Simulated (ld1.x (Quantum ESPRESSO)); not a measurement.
**Pseudopotential generation for vanadium: TM, LDA (PW92)**

Aim: build the potential from the settings below, then test how well it stands in for the atom: other configurations, scattering, ghost states and the plane-wave cutoff that it needs.

Method: ld1.x (Quantum ESPRESSO) 7.5, LDA (PW92), scalar-relativistic.

**1. The design**

The settings as typed:

```
element                        : vanadium (V, Z = 23)
type                           : norm-conserving Troullier–Martins (Kleinman–Bylander form)
frozen core                    : [Ne]
valence charge                 : 13
reference configuration        : 3s2 3p6 3d3 4s2 4p0
partial waves                  : 3s (bound): rc 0.90 bohr; 3p (bound): rc 1.40 bohr; 3d (bound): rc 1.90 bohr
occupied shells without a wave : 4s
local potential                : the d channel
core correction                : not asked for
```

The outer shells as boxes (Hund's rule for the drawing; the calculation is spin-unpolarised):

```
[Ne] core
3s [↑↓]
3p [↑↓][↑↓][↑↓]
3d [↑ ][↑ ][↑ ][  ][  ]
4s [↑↓]
4p [  ][  ][  ]
```

The nodes and maxima of the atom's own shells, from an earlier all-electron run, set the scale for the radii.

All-electron outer shells of the reference configuration (LDA (PW92), scalar-relativistic, ld1.x):

```json
{"shell": "2s", "level (eV)": "-601.07", "outermost node (bohr)": "0.09", "outermost maximum (bohr)": "0.26"}
{"shell": "2p", "level (eV)": "-502.82", "outermost node (bohr)": "–", "outermost maximum (bohr)": "0.21"}
{"shell": "3s", "level (eV)": "-69.83", "outermost node (bohr)": "0.38", "outermost maximum (bohr)": "0.82"}
{"shell": "3p", "level (eV)": "-43.96", "outermost node (bohr)": "0.35", "outermost maximum (bohr)": "0.84"}
{"shell": "3d", "level (eV)": "-5.38", "outermost node (bohr)": "–", "outermost maximum (bohr)": "0.88"}
{"shell": "4s", "level (eV)": "-4.85", "outermost node (bohr)": "1.17", "outermost maximum (bohr)": "2.72"}
{"shell": "4p", "level (eV)": "-1.53", "outermost node (bohr)": "1.30", "outermost maximum (bohr)": "3.63"}
```

**2. Generation**

File V.in:

```
 &input
   title='V', zed=23., rel=1, dft='PW', iswitch=3,
   config='[Ar] 3d3 4s2 4p0',
   nld=3, rlderiv=2.05, eminld=-7.0, emaxld=5.0, deld=0.02
 /
 &inputp
   pseudotype=2, tm=.true., lloc=2,
   nlcc=.false.,
   file_pseudopw='V.UPF', file_wfcaegen='ae.wfc', file_wfcncgen='nc.wfc', file_beta='beta', file_chi='chi'
 /
3
3S  1  0   2.00   0.00  0.90  0.90  0.0
3P  2  1   6.00   0.00  1.40  1.40  0.0
3D  3  2   3.00   0.00  1.90  1.90  0.0
 &test
   configts(1)='3s2 3p6 3d3 4s2 4p0'
 /
```

Launch:

```bash
$ ld1.x < V.in > V.out
```

Output in V.out (without the banner and most projector matrices):

```text
     Program LD1 v.7.5
     --------------------------- All-electron run ----------------------------

     V
     scalar relativistic calculation

     atomic number is 23.00
     dft =PW   lsd =0 sic =0 latt =0  beta=0.20 tr2=1.0E-14
     Exchange-correlation= PW
                           (   1   4   0   0   0   0   0)
     mesh =1181 r(mesh) = 100.93793 a.u. xmin = -7.00 dx = 0.01250
     1 Ry =  13.60569312 eV, c = 137.03599908

     n l     nl                  e(Ry)          e(Ha)          e(eV)
     1 0     1S 1( 2.00)      -393.3018      -196.6509     -5351.1432
     2 0     2S 1( 2.00)       -44.1781       -22.0891      -601.0737
     2 1     2P 1( 6.00)       -36.9566       -18.4783      -502.8208
     3 0     3S 1( 2.00)        -5.1326        -2.5663       -69.8320
     3 1     3P 1( 6.00)        -3.2309        -1.6155       -43.9590
     3 2     3D 1( 3.00)        -0.3955        -0.1978        -5.3816
     4 0     4S 1( 2.00)        -0.3562        -0.1781        -4.8463
     4 1     4P 1( 0.00)        -0.1122        -0.0561        -1.5260

     final scf error:  4.4E-16 reached in  27 iterations

     Etot =   -1894.122584 Ry,    -947.061292 Ha,  -25770.850618 eV

     Ekin =    1910.642818 Ry,     955.321409 Ha,   25995.619856 eV
     Encl =   -4512.273724 Ry,   -2256.136862 Ha,  -61392.611574 eV
     Eh   =     793.757732 Ry,     396.878866 Ha,   10799.624112 eV
     Exc  =     -86.249411 Ry,     -43.124705 Ha,   -1173.483012 eV

     normalization and overlap integrals

     s(1S/1S) =  1.000000  <r> =   0.0666  <r2> =    0.0060  r(max) =   0.0435
     s(2S/2S) =  1.000000  <r> =   0.3091  <r2> =    0.1129  r(max) =   0.2565
     s(2P/2P) =  1.000000  <r> =   0.2745  <r2> =    0.0929  r(max) =   0.2074
     s(3S/3S) =  1.000000  <r> =   0.9504  <r2> =    1.0435  r(max) =   0.8204
     s(3P/3P) =  1.000000  <r> =   1.0180  <r2> =    1.2240  r(max) =   0.8411
     s(3D/3D) =  1.000000  <r> =   1.4459  <r2> =    2.8358  r(max) =   0.8843
     s(4S/4S) =  1.000000  <r> =   3.3230  <r2> =   12.7755  r(max) =   2.7237
     s(4P/4P) =  1.000000  <r> =   4.6229  <r2> =   25.2671  r(max) =   3.6310

     ------------------------ End of All-electron run ------------------------

     --------------------- Generating NC pseudopotential ---------------------

      Generating local pot.: lloc=2, matching radius rcloc =   1.9000

      Wfc   3S  rcut= 0.895  Using Troullier-Martins method

      Wfc   3P  rcut= 1.404  Using Troullier-Martins method

     ------------------- End of pseudopotential generation -------------------

     [... the all-electron block is printed once more ...]


     Computing logarithmic derivative in   2.05603
     Computing logarithmic derivative in   2.05603
     Computing the partial wave expansion
     R is outside the sphere for l=    0 j= 0.00
     R is outside the sphere for l=    1 j= 0.00
       no projector for channel:   2

     ---------------------- Testing the pseudopotential ----------------------

     V
     scalar relativistic calculation

     atomic number is 23.00   valence charge is 13.00
     dft =PW   lsd =0 sic =0 latt =0  beta=0.20 tr2=1.0E-14
     mesh =1181 r(mesh) = 100.93793 xmin = -7.00 dx = 0.01250

     n l     nl             e AE (Ry)        e PS (Ry)    De AE-PS (Ry)
     1 0     3S   1( 2.00)       -5.13256       -5.13268        0.00012
     2 1     3P   1( 6.00)       -3.23093       -3.23094        0.00001
     3 2     3D   1( 3.00)       -0.39554       -0.39554        0.00000
     2 0     4S   1( 2.00)       -0.35620       -0.34008       -0.01612  !
     3 1     4P   1( 0.00)       -0.11216       -0.10335       -0.00881  !

     eps = 2.5E-15  iter = 20

     Etot =   -1894.122584 Ry,    -947.061292 Ha,  -25770.850618 eV
     Etotps =  -141.272062 Ry,     -70.636031 Ha,   -1922.104323 eV

     Ekin =      60.589630 Ry,      30.294815 Ha,     824.363909 eV
     Encl =    -327.501513 Ry,    -163.750757 Ha,   -4455.885088 eV
     Ehrt =     114.796569 Ry,      57.398284 Ha,    1561.886889 eV
     Ecxc =     -16.118565 Ry,      -8.059283 Ha,    -219.304250 eV
     Epseu=      26.961818 Ry,      13.480909 Ha,     366.834217 eV

     ---------------------- End of pseudopotential test ----------------------
```

It took 3 s on 1 thread, shared host. This counts the later configuration tests of the new file too.

All-electron and pseudo partial waves u(r) = r·R(r), from the program's wave files:

```csv
r (bohr),3p AE,3p PS,3d AE,3d PS
0.095,-0.4186,0.0363,0.0352,0.0045
0.190,-0.5352,0.1400,0.1580,0.0344
0.285,-0.2632,0.2956,0.3192,0.1072
0.380,0.1362,0.4806,0.4747,0.2266
0.475,0.5050,0.6683,0.6031,0.3811
0.570,0.7815,0.8336,0.6981,0.5478
0.665,0.9568,0.9577,0.7611,0.7000
0.760,1.0446,1.0310,0.7968,0.8158
0.855,1.0654,1.0536,0.8108,0.8842
0.950,1.0396,1.0332,0.8089,0.9062
1.045,0.9838,0.9815,0.7954,0.8913
1.140,0.9107,0.9101,0.7740,0.8528
1.235,0.8293,0.8292,0.7474,0.8031
1.330,0.7458,0.7458,0.7176,0.7515
1.425,0.6641,0.6641,0.6860,0.7033
1.520,0.5869,0.5869,0.6536,0.6607
1.615,0.5154,0.5154,0.6212,0.6232
1.710,0.4503,0.4503,0.5892,0.5895
1.805,0.3918,0.3918,0.5581,0.5581
1.900,0.3398,0.3398,0.5281,0.5281
1.995,0.2938,0.2938,0.4993,0.4993
2.090,0.2535,0.2535,0.4717,0.4717
2.185,0.2182,0.2182,0.4455,0.4455
2.280,0.1875,0.1875,0.4206,0.4206
2.375,0.1608,0.1608,0.3970,0.3970
2.470,0.1378,0.1378,0.3746,0.3746
```

(Continued in part 2 of 2.)
